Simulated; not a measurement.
# Sb2: energies up the ladder

An exercise on one series of results from a longer session: the logs are not shown, and one member is left open.

Method: the levels named in each step.

## The system as given

Bond lengths: Sb1–Sb2 2.534 Å.

As a file:

```xyz
2

Sb    0.0000    0.0000    0.0000
Sb    0.0000    0.0000    2.5343
```


File input.yaml:

```yaml
crystal:
  periodic: [false, false, false]
  atoms:
    - { symbol: Sb, position_ang: [0.0, 0.0, 0.03494042] }
    - { symbol: Sb, position_ang: [0.0, 0.0, 2.49932958] }
basis:
  gaussian: { orbitals: def2-TZVPP }
hamiltonian:
  xc: pbe0
  dispersion: d4
phonons: {}
```

Started as:

```
dft run input.yaml --threads 2 --pin off --max-ram 5120MiB --backend cpu --events-out ev --progress --plain --runs-dir out
```

Among the steps run: Frequencies, PBE0-D4/def2-TZVPP; Single point, PBE-D4/def2-TZVPP; Single point, r2SCAN-D4/def2-TZVPP; Single point, B3LYP-D4/def2-TZVPP; Single point, wB97M-V/def2-TZVPP; Single point, B2PLYP/def2-TZVPP; Single point, LDA/def2-TZVPP; Single point, PBE0-D4/def2-SVP; Single point, PBE-D4/def2-SVP; Single point, CCSD(T)/def2-TZVPP; Single point, CCSD(T)/def2-QZVPP; The cation of multiplicity 2 at the same geometry, PBE0-D4/def2-TZVPP; The cation of multiplicity 2 at the same geometry, PBE-D4/def2-TZVPP; The cation of multiplicity 2 at the same geometry, r2SCAN-D4/def2-TZVPP; The cation of multiplicity 2 at the same geometry, B3LYP-D4/def2-TZVPP; The cation of multiplicity 2 at the same geometry, wB97M-V/def2-TZVPP; The cation of multiplicity 2 at the same geometry, B2PLYP/def2-TZVPP; The cation of multiplicity 2 at the same geometry, CCSD(T)/def2-TZVPP; The cation of multiplicity 2 at the same geometry, CCSD(T)/def2-QZVPP.

One table of the session follows, with a row left open; its other results are not shown here.

| level | vertical ionisation energy (eV) |
| --- | --- |
| PBE-D4/def2-TZVPP | 8.587 |
| r2SCAN-D4/def2-TZVPP | 8.632 |
| B3LYP-D4/def2-TZVPP | 8.602 |
| wB97M-V/def2-TZVPP | ? |
| B2PLYP/def2-TZVPP | 8.701 |
| CCSD(T)/def2-TZVPP | 8.806 |
| CCSD(T)/def2-QZVPP | 8.884 |
| CCSD(T)/CBS | 8.945 |

Q: Estimate the row for wB97M-V/def2-TZVPP from the others.

The run gave: vertical ionisation energy (eV): 8.443. In the column «vertical ionisation energy (eV)» it is the lowest.

To keep in mind: A T1 diagnostic of 0.049 (charge +1) lies over the usual mark for one of the runs, a hint of some multireference character there. <S²> exceeds the pure value by up to 0.55: some mean fields break spin symmetry, which blurs their results.

Run times: 21 of the runs behind this (inputs of 2 atoms) took 0.46 to 83 s of wall time each (median 5.1 s), on 2 threads of Arm Neoverse V1. Of these: PBE-D4/def2-SVP single point, 0.46 s; PBE-D4/def2-TZVPP single point, 0.81 s; B3LYP-D4/def2-TZVPP single point, 1.2 s; wB97M-V/def2-TZVPP single point, 4.6 s; PBE0-D4/def2-TZVPP vibrational analysis, 8.8 s; CCSD(T)/def2-QZVPP single point, 13 s. Each time covers all that its run computed. The hosts were shared with other jobs. The program was a development build.
